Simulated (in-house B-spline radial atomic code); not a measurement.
**Mt⁵⁺: binding energies from hole states**

How tightly is each shell of Mt⁵⁺ bound, and how much do the other electrons relax when one leaves?

Program: in-house B-spline radial atomic code version 1. Level of theory: Dirac-Hartree-Fock, average of configuration, Fermi nucleus, basis-set limit. These are calculated values, not measurements, unless marked.

## 1. The atom as given

* element: meitnerium (Z = 109)
* charge: +5
* electrons: 104
* configuration: [Rn] 5f14 6d4
* Hamiltonian: Dirac-Coulomb
* nucleus: Fermi, rms radius 6.020 fm

The outer shells:

[Rn] 5f14 6d4
```
[Rn] core
5f [↑↓][↑↓][↑↓][↑↓][↑↓][↑↓][↑↓]
6d [↑ ][↑ ][↑ ][↑ ][  ]
```

The boxes draw the filling by Hund's rule, which heavy ions in jj coupling don't follow; these runs average over all states of the configuration.

The configuration is taken from the isoelectronic series, and need not be the lowest at this charge.

Settings of the run:

```ini
Z = 109
electrons = 104.0
configuration = [Rn] 5f14 6d4
hamiltonian = dirac
method = hf
spin_polarised = False
nucleus = fermi
rms_radius = 6.019619753085271
mass_number = 277
atomic_mass = 277.153525
speed_of_light = 137.035999084
```

The reference is known from an earlier run: -43920.372277 hartree in all. Up to eight levels, counted from the top:

```csv
orbital,occupation,energy (eV),<r> (bohr)
5d5/2,6,-309.42,0.6387
6s1/2,2,-187.05,1.008
6p1/2,2,-148.07,1.076
5f5/2,6,-124.68,0.7607
5f7/2,8,-119.54,0.7790
6p3/2,4,-110.69,1.289
6d3/2,1.6,-66.273,1.602
6d5/2,2.4,-63.475,1.679
```

## 2. The 4f5/2 hole

In configurations, a minus sign after the shell means j = l − 1/2 and a plus sign j = l + 1/2; the count of electrons follows.

The settings differ from step 1 so:

```diff
@@ -1,4 +1,4 @@
 Z = 109
-electrons = 104.0
-configuration = [Rn] 5f14 6d4
+electrons = 103.0
+configuration = 1s2 2s2 2p6 3s2 3p6 3d10 4s2 4p6 4d10 4f-5 4f+8 5s2 5p6 5d10 5f14 6s2 6p6 6d4
 hamiltonian = dirac
```

Results of the run (chosen fields of its result record, rounded):

```text
{
  "status": "converged",
  "iterations": 10,
  "energy [hartree]": {"total": -43884.6450093, "kinetic": 60758.3485243, "nuclear": -119441.926178, "coulomb": 15431.8633034, "exact_exchange": -632.930659174},
  "breit [hartree]": {"gaunt": 79.6201, "retardation": -8.132651, "frequency_dependence": -2.260107},
  "qed [hartree]": {"self_energy": 74.97321, "uehling": -25.34495, "wichmann_kroll": 1.57588},
  "recoil [hartree]": 0.04351997,
  "total_with_corrections [hartree]": -43764.1700022,
  "orbitals [hartree, bohr; first row names the columns]": [
    ["name", "occ", "eps", "<r>"],
    ["1s1/2", 2.0, -6575.3371, 0.010342],
    ["2s1/2", 2.0, -1329.999, 0.042441],
    ["2p1/2", 2.0, -1291.3925, 0.033254],
    ["2p3/2", 4.0, -949.57213, 0.046072],
    ["3s1/2", 2.0, -360.57271, 0.112],
    ["3p1/2", 2.0, -342.36256, 0.10392],
    ["3p3/2", 4.0, -259.66309, 0.12667],
    ["3d3/2", 4.0, -231.72226, 0.10825],
    ["3d5/2", 6.0, -217.28903, 0.11458],
    ["4s1/2", 2.0, -106.05616, 0.24018],
    ["4p1/2", 2.0, -97.243313, 0.23607],
    ["4p3/2", 4.0, -73.643996, 0.27678],
    ["4d3/2", 4.0, -59.945125, 0.26868],
    ["4d5/2", 6.0, -56.132977, 0.27971],
    ["4f5/2", 5.0, -38.361319, 0.26088],
    ["4f7/2", 8.0, -37.281362, 0.26419],
    ["5s1/2", 2.0, -29.753464, 0.47932],
    ["5p1/2", 2.0, -25.835522, 0.48883],
    ["5p3/2", 4.0, -19.208536, 0.56857],
    ["5d3/2", 4.0, -13.41609, 0.60541],
    ["5d5/2", 6.0, -12.440327, 0.6301],
    ["5f5/2", 6.0, -5.5354694, 0.73694],
    ["5f7/2", 8.0, -5.3520932, 0.75373],
    ["6s1/2", 2.0, -7.6740792, 0.99144],
    ["6p1/2", 2.0, -6.2064245, 1.0543],
    ["6p3/2", 4.0, -4.756926, 1.2536],
    ["6d3/2", 1.6, -3.0402589, 1.5212],
    ["6d5/2", 2.4, -2.9202801, 1.5894]
  ],
  "sum_r [bohr^k]": {"-1": 1096.469, "1": 46.86426, "2": 41.36753},
  "energy_minus_base [hartree]": 35.7272673,
  "energy_minus_base_with_corrections [hartree]": 35.7201755
}
```

Wall time 1.8 s (1 thread, shared host).

energy_minus_base is the energy less that of the reference run.

## 3. The 4f7/2 hole

Settings of the run:

```ini
Z = 109
electrons = 103.0
configuration = 1s2 2s2 2p6 3s2 3p6 3d10 4s2 4p6 4d10 4f-6 4f+7 5s2 5p6 5d10 5f14 6s2 6p6 6d4
hamiltonian = dirac
method = hf
spin_polarised = False
nucleus = fermi
rms_radius = 6.019619753085271
mass_number = 277
atomic_mass = 277.153525
speed_of_light = 137.035999084
```

Results of the run:

```text
{
  "status": "converged",
  "iterations": 10,
  "energy [hartree]": {"total": -43885.7572646, "kinetic": 60761.4933971, "nuclear": -119448.229095, "coulomb": 15433.9872171, "exact_exchange": -633.008784054},
  "breit [hartree]": {"gaunt": 79.64486, "retardation": -8.132667, "frequency_dependence": -2.259445},
  "qed [hartree]": {"self_energy": 74.96903, "uehling": -25.34479, "wichmann_kroll": 1.57587},
  "recoil [hartree]": 0.04351639,
  "total_with_corrections [hartree]": -43765.2608929,
  "orbitals [hartree, bohr; first row names the columns]": [
    ["name", "occ", "eps", "<r>"],
    ["1s1/2", 2.0, -6575.2776, 0.010342],
    ["2s1/2", 2.0, -1329.9366, 0.042441],
    ["2p1/2", 2.0, -1291.3322, 0.033254],
    ["2p3/2", 4.0, -949.5075, 0.046072],
    ["3s1/2", 2.0, -360.52047, 0.112],
    ["3p1/2", 2.0, -342.36057, 0.10394],
    ["3p3/2", 4.0, -259.57831, 0.12667],
    ["3d3/2", 4.0, -231.78093, 0.1083],
    ["3d5/2", 6.0, -217.15726, 0.11455],
    ["4s1/2", 2.0, -106.03642, 0.2402],
    ["4p1/2", 2.0, -97.320334, 0.23608],
    ["4p3/2", 4.0, -73.590491, 0.27684],
    ["4d3/2", 4.0, -60.095441, 0.2686],
    ["4d5/2", 6.0, -56.013869, 0.27985],
    ["4f5/2", 6.0, -38.409349, 0.25909],
    ["4f7/2", 7.0, -37.2154, 0.26612],
    ["5s1/2", 2.0, -29.751051, 0.47936],
    ["5p1/2", 2.0, -25.84759, 0.48876],
    ["5p3/2", 4.0, -19.202902, 0.56867],
    ["5d3/2", 4.0, -13.428903, 0.60519],
    ["5d5/2", 6.0, -12.43093, 0.63036],
    ["5f5/2", 6.0, -5.5533857, 0.73713],
    ["5f7/2", 8.0, -5.3394881, 0.75337],
    ["6s1/2", 2.0, -7.6741556, 0.99146],
    ["6p1/2", 2.0, -6.2078579, 1.0542],
    ["6p3/2", 4.0, -4.7564588, 1.2537],
    ["6d3/2", 1.6, -3.0414002, 1.5207],
    ["6d5/2", 2.4, -2.9195075, 1.5898]
  ],
  "sum_r [bohr^k]": {"-1": 1096.527, "1": 46.86429, "2": 41.37262},
  "energy_minus_base [hartree]": 34.615012,
  "energy_minus_base_with_corrections [hartree]": 34.6292849
}
```

Wall time 1.7 s (1 thread, shared host).

## 4. The 5s hole

Settings of the run:

```ini
Z = 109
electrons = 103.0
configuration = 1s2 2s2 2p6 3s2 3p6 3d10 4s2 4p6 4d10 4f14 5s1 5p6 5d10 5f14 6s2 6p6 6d4
hamiltonian = dirac
method = hf
spin_polarised = False
nucleus = fermi
rms_radius = 6.019619753085271
mass_number = 277
atomic_mass = 277.153525
speed_of_light = 137.035999084
```

Results of the run:

```text
{
  "status": "converged",
  "iterations": 10,
  "energy [hartree]": {"total": -43892.2445645, "kinetic": 60734.8366988, "nuclear": -119472.523537, "coulomb": 15479.4783661, "exact_exchange": -634.036092378},
  "breit [hartree]": {"gaunt": 79.56771, "retardation": -8.122101, "frequency_dependence": -2.259972},
  "qed [hartree]": {"self_energy": 74.8629, "uehling": -25.30674, "wichmann_kroll": 1.573711},
  "recoil [hartree]": 0.0434804,
  "total_with_corrections [hartree]": -43771.8855732,
  "orbitals [hartree, bohr; first row names the columns]": [
    ["name", "occ", "eps", "<r>"],
    ["1s1/2", 2.0, -6574.7338, 0.010342],
    ["2s1/2", 2.0, -1329.1562, 0.042439],
    ["2p1/2", 2.0, -1290.6239, 0.033251],
    ["2p3/2", 4.0, -948.72948, 0.046067],
    ["3s1/2", 2.0, -359.56292, 0.11202],
    ["3p1/2", 2.0, -341.42181, 0.10393],
    ["3p3/2", 4.0, -258.67809, 0.1267],
    ["3d3/2", 4.0, -230.83458, 0.1083],
    ["3d5/2", 6.0, -216.28847, 0.11459],
    ["4s1/2", 2.0, -105.32759, 0.24085],
    ["4p1/2", 2.0, -96.616578, 0.23655],
    ["4p3/2", 4.0, -73.065028, 0.27741],
    ["4d3/2", 4.0, -59.499514, 0.26947],
    ["4d5/2", 6.0, -55.561947, 0.2807],
    ["4f5/2", 6.0, -37.745763, 0.26056],
    ["4f7/2", 8.0, -36.614811, 0.2658],
    ["5s1/2", 1.0, -29.649916, 0.48284],
    ["5p1/2", 2.0, -25.539148, 0.49104],
    ["5p3/2", 4.0, -18.998349, 0.57188],
    ["5d3/2", 4.0, -13.322993, 0.60865],
    ["5d5/2", 6.0, -12.348649, 0.63371],
    ["5f5/2", 6.0, -5.511154, 0.74283],
    ["5f7/2", 8.0, -5.3128008, 0.75958],
    ["6s1/2", 2.0, -7.6458172, 0.99298],
    ["6p1/2", 2.0, -6.1976101, 1.0563],
    ["6p3/2", 4.0, -4.7449728, 1.2565],
    ["6d3/2", 1.6, -3.0358568, 1.5241],
    ["6d5/2", 2.4, -2.9148567, 1.593]
  ],
  "sum_r [bohr^k]": {"-1": 1096.749, "1": 46.84157, "2": 41.51108},
  "energy_minus_base [hartree]": 28.127712,
  "energy_minus_base_with_corrections [hartree]": 28.0046046
}
```

Wall time 1.8 s (1 thread, shared host).

## 5. The 5p1/2 hole

Settings of the run:

```ini
Z = 109
electrons = 103.0
configuration = 1s2 2s2 2p6 3s2 3p6 3d10 4s2 4p6 4d10 4f14 5s2 5p-1 5p+4 5d10 5f14 6s2 6p6 6d4
hamiltonian = dirac
method = hf
spin_polarised = False
nucleus = fermi
rms_radius = 6.019619753085271
mass_number = 277
atomic_mass = 277.153525
speed_of_light = 137.035999084
```

Results of the run:

```text
{
  "status": "converged",
  "iterations": 10,
  "energy [hartree]": {"total": -43896.1287775, "kinetic": 60740.7795097, "nuclear": -119482.776331, "coulomb": 15480.1874156, "exact_exchange": -634.319372142},
  "breit [hartree]": {"gaunt": 79.52738, "retardation": -8.120496, "frequency_dependence": -2.262946},
  "qed [hartree]": {"self_energy": 74.9373, "uehling": -25.33267, "wichmann_kroll": 1.574988},
  "recoil [hartree]": 0.04360857,
  "total_with_corrections [hartree]": -43775.7616183,
  "orbitals [hartree, bohr; first row names the columns]": [
    ["name", "occ", "eps", "<r>"],
    ["1s1/2", 2.0, -6574.8078, 0.010342],
    ["2s1/2", 2.0, -1329.1897, 0.042437],
    ["2p1/2", 2.0, -1290.6038, 0.033252],
    ["2p3/2", 4.0, -948.74044, 0.046067],
    ["3s1/2", 2.0, -359.58221, 0.112],
    ["3p1/2", 2.0, -341.38116, 0.10395],
    ["3p3/2", 4.0, -258.6736, 0.12669],
    ["3d3/2", 4.0, -230.81644, 0.1083],
    ["3d5/2", 6.0, -216.28031, 0.11459],
    ["4s1/2", 2.0, -105.35976, 0.24061],
    ["4p1/2", 2.0, -96.552199, 0.2368],
    ["4p3/2", 4.0, -73.066407, 0.27749],
    ["4d3/2", 4.0, -59.467129, 0.2694],
    ["4d5/2", 6.0, -55.555773, 0.28076],
    ["4f5/2", 6.0, -37.720235, 0.26053],
    ["4f7/2", 8.0, -36.603151, 0.26585],
    ["5s1/2", 2.0, -29.431817, 0.48126],
    ["5p1/2", 1.0, -25.737472, 0.49285],
    ["5p3/2", 4.0, -19.082978, 0.57112],
    ["5d3/2", 4.0, -13.230446, 0.61003],
    ["5d5/2", 6.0, -12.371741, 0.63327],
    ["5f5/2", 6.0, -5.4841936, 0.74459],
    ["5f7/2", 8.0, -5.3198785, 0.75913],
    ["6s1/2", 2.0, -7.662014, 0.99348],
    ["6p1/2", 2.0, -6.1808066, 1.0563],
    ["6p3/2", 4.0, -4.7511715, 1.2556],
    ["6d3/2", 1.6, -3.0305407, 1.5262],
    ["6d5/2", 2.4, -2.9164198, 1.5923]
  ],
  "sum_r [bohr^k]": {"-1": 1096.844, "1": 46.83811, "2": 41.50904},
  "energy_minus_base [hartree]": 24.243499,
  "energy_minus_base_with_corrections [hartree]": 24.1285595
}
```

Wall time 1.7 s (1 thread, shared host).

(Part 1 of 2 ends here.)
